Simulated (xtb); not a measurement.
**C2H5FSi (SMILES FC1C[SiH2]1): levels of theory compared**

Aim: a comparison of 3 runs (GFN-FF, GFN2-xTB, GFN0-xTB) of C2H5FSi. 

Program for the calculation: xtb 6.7.1.

1 further run of the same task is left out (it didn't finish).

### 1 The system as given

C2H5FSi: 9 atoms, total charge 0, spin state singlet. As SMILES, `FC1C[SiH2]1`. The shape was relaxed beforehand at GFN2-xTB.

Bond lengths: F1–C2 1.375 Å, C2–C3 1.528 Å, C2–Si4 1.897 Å, C3–Si4 1.887 Å, C2–H5 1.085 Å, C3–H6 1.081 Å, C3–H7 1.081 Å, Si4–H8 1.451 Å, Si4–H9 1.447 Å. Some angles: F1–C2–C3 115.0°, F1–C2–Si4 119.9°, C3–C2–Si4 65.8°, C2–C3–Si4 66.5°, C2–Si4–C3 47.6°, F1–C2–H5 108.1°, C3–C2–H5 117.7°, Si4–C2–H5 124.4°, C2–C3–H6 114.3°, C2–C3–H7 115.6°.

### 2 Energy and forces at GFN-FF (run 1)

Input file .CHRG:

```
0
```

Input file .UHF:

```
0
```

Input file input.xyz:

```xyz
9

F     -1.47475000     0.90554000     1.00964000
C     -0.75605000     0.49940000    -0.09047000
C      0.76232000     0.58307000     0.06263000
Si     0.11769000    -1.18465000    -0.07901000
H     -1.20031000     0.95360000    -0.97049000
H      1.09315000     0.94918000     1.02449000
H      1.28850000     1.06551000    -0.74916000
H      0.23359000    -1.85373000    -1.36112000
H      0.02436000    -1.96423000     1.13641000
```

Started as:

```
xtb input.xyz --gfnff --grad --parallel 1 > run.log 2> xtb.err
```

Output:

```text
* xtb version 6.7.1
[...]
         ::                     SUMMARY                     ::
         :::::::::::::::::::::::::::::::::::::::::::::::::::::
         :: total energy              -1.231547427104 Eh    ::
         :: gradient norm              0.050129892063 Eh/a0 ::
         ::.................................................::
         :: bond energy               -1.292127001606 Eh    ::
         :: angle energy               0.043379417639 Eh    ::
         :: torsion energy             0.001087977190 Eh    ::
         :: repulsion energy           0.046637224009 Eh    ::
         :: electrostat energy        -0.026952825513 Eh    ::
         :: dispersion energy         -0.003468391882 Eh    ::
         :: HB energy                  0.000000000000 Eh    ::
         :: XB energy                  0.000000000000 Eh    ::
         :: bonded atm energy         -0.000103826942 Eh    ::
         :: external energy            0.000000000000 Eh    ::
         :: add. restraining           0.000000000000 Eh    ::
         :: total charge               0.000000000000 e     ::
[...]
molecular dipole:
                 x           y           z       tot (Debye)
 q only:        0.823      -0.532      -0.626       2.957
           -------------------------------------------------
          | TOTAL ENERGY               -1.231547427104 Eh   |
          | GRADIENT NORM               0.050129892063 Eh/α |
           -------------------------------------------------
########################################################################
[WARNING] Runtime exception occurred
-1- gfnff_setup: Could not read topology file.
########################################################################
[...]
```

Standard error:

```text
normal termination of xtb
```

Run time: 0.018 s. Hardware: 1 thread of Arm Neoverse V1, shared host.

### 3 Energy and forces at GFN2-xTB (run 2)

Input file mol.xyz:

```xyz
9

F     -1.47475     0.90554     1.00964
C     -0.75605     0.49940    -0.09047
C      0.76232     0.58307     0.06263
Si     0.11769    -1.18465    -0.07901
H     -1.20031     0.95360    -0.97049
H      1.09315     0.94918     1.02449
H      1.28850     1.06551    -0.74916
H      0.23359    -1.85373    -1.36112
H      0.02436    -1.96423     1.13641
```

Started as:

```
xtb mol.xyz --grad --json --parallel 1 | tee run.log
```

Output:

```text
* xtb version 6.7.1
[...]
          :  # basis functions                  27          :
[...]
          :  # electrons                        24          :
[...]
          :  Hamiltonian                  GFN2-xTB          :
[...]
          :  net charge                          0          :
          :  unpaired electrons                  0          :
[...]
   *** convergence criteria satisfied after 12 iterations ***
[...]
         ::                     SUMMARY                     ::
         :::::::::::::::::::::::::::::::::::::::::::::::::::::
         :: total energy             -13.228937824957 Eh    ::
         :: gradient norm              0.000677431225 Eh/a0 ::
         :: HOMO-LUMO gap              3.817017967811 eV    ::
         ::.................................................::
         :: SCC energy               -13.349766853314 Eh    ::
         :: -> isotropic ES            0.028606520914 Eh    ::
         :: -> anisotropic ES         -0.000246739628 Eh    ::
         :: -> anisotropic XC          0.000849475880 Eh    ::
         :: -> dispersion             -0.004133049142 Eh    ::
         :: repulsion energy           0.120829028357 Eh    ::
         :: add. restraining           0.000000000000 Eh    ::
         :: total charge               0.000000000000 e     ::
         :::::::::::::::::::::::::::::::::::::::::::::::::::::
[...]
        12        2.0000           -0.3604750              -9.8090 (HOMO)
        13                         -0.2202022              -5.9920 (LUMO)
[...]
          | TOTAL ENERGY              -13.228937824957 Eh   |
          | GRADIENT NORM               0.000677431225 Eh/α |
          | HOMO-LUMO GAP               3.817017967811 eV   |
           -------------------------------------------------
[...]
```

Standard error:

```text
normal termination of xtb
```

Wall time 0.031 s (1 thread of Arm Neoverse V1, shared host).

### 4 Energy and gradient at GFN0-xTB (run 3)

Input file struc.xyz:

```xyz
9

F     -1.47475000     0.90554000     1.00964000
C     -0.75605000     0.49940000    -0.09047000
C      0.76232000     0.58307000     0.06263000
Si     0.11769000    -1.18465000    -0.07901000
H     -1.20031000     0.95360000    -0.97049000
H      1.09315000     0.94918000     1.02449000
H      1.28850000     1.06551000    -0.74916000
H      0.23359000    -1.85373000    -1.36112000
H      0.02436000    -1.96423000     1.13641000
```

Started as:

```
xtb struc.xyz --gfn 0 --grad > out.txt
```

Output:

```text
* xtb version 6.7.1
[...]
          :  # basis functions                  32          :
[...]
          :  # electrons                        24          :
[...]
 Zeroth order Hamiltonian       ...        0 min,  0.000 sec ( 17.357%)
[...]
         ::                     SUMMARY                     ::
         :::::::::::::::::::::::::::::::::::::::::::::::::::::
         :: total energy             -12.625863916949 Eh    ::
         :: gradient norm              0.033212797754 Eh/a0 ::
         :: HOMO-LUMO gap              3.564800989397 eV    ::
         ::.................................................::
         :: H0 energy                -12.677976468142 Eh    ::
         :: repulsion energy           0.133353877014 Eh    ::
         :: electrostat energy        -0.066602148642 Eh    ::
         :: -> Gsolv                   0.000000000000 Eh    ::
         ::    -> Gsasa                0.000000000000 Eh    ::
         ::    -> Gshift               0.000000000000 Eh    ::
         :: dispersion energy         -0.001794506512 Eh    ::
         :: short-range corr.         -0.012844670667 Eh    ::
         :: add. restraining           0.000000000000 Eh    ::
         :: total charge               0.000000000000 e     ::
         :::::::::::::::::::::::::::::::::::::::::::::::::::::
[...]
        12        2.0000           -0.3802715             -10.3477 (HOMO)
        13                         -0.2492675              -6.7829 (LUMO)
[...]
          | TOTAL ENERGY              -12.625863916949 Eh   |
          | GRADIENT NORM               0.033212797754 Eh/α |
          | HOMO-LUMO GAP               3.564800989397 eV   |
           -------------------------------------------------
[...]
```

Standard error:

```text
normal termination of xtb
```

Wall time 0.022 s (1 thread of Arm Neoverse V1, shared host).

### 5 All runs side by side

```tsv
run	level	energy (Eh)	dipole moment (D)	dispersion energy (kJ/mol)	largest force (eV/Å)	wall time
1	GFN-FF	-1.231547	2.96	-9.11	1.625	0.018 s
2	GFN2-xTB	-13.228938	2.87	-10.85	0.023	0.031 s
3	GFN0-xTB	-12.625864	3.43	-4.71	1.067	0.022 s
```

### 6 Outcome

| quantity | value |
| --- | --- |
| run 3: total energy | -12.62586 Eh |
| run 3: dipole moment | 3.43 D |
| run 3: HOMO energy | -10.35 eV |
| run 3: LUMO energy | -6.78 eV |
| run 3: HOMO–LUMO gap | 3.56 eV |
| run 3: dispersion energy | -4.71 kJ/mol |
| run 3: largest force on an atom | 1.067 eV/Å |
| run 3: mean polarisability (D4 model) | 54.7 bohr³ |

**Reading.** The dipole moment (its size) runs from 2.87 D (GFN2-xTB) to 3.43 D (GFN0-xTB). Force-field and semi-empirical energies have zeros of their own, so their totals don't compare. All runs together took 0.071 s, the longest 0.031 s.
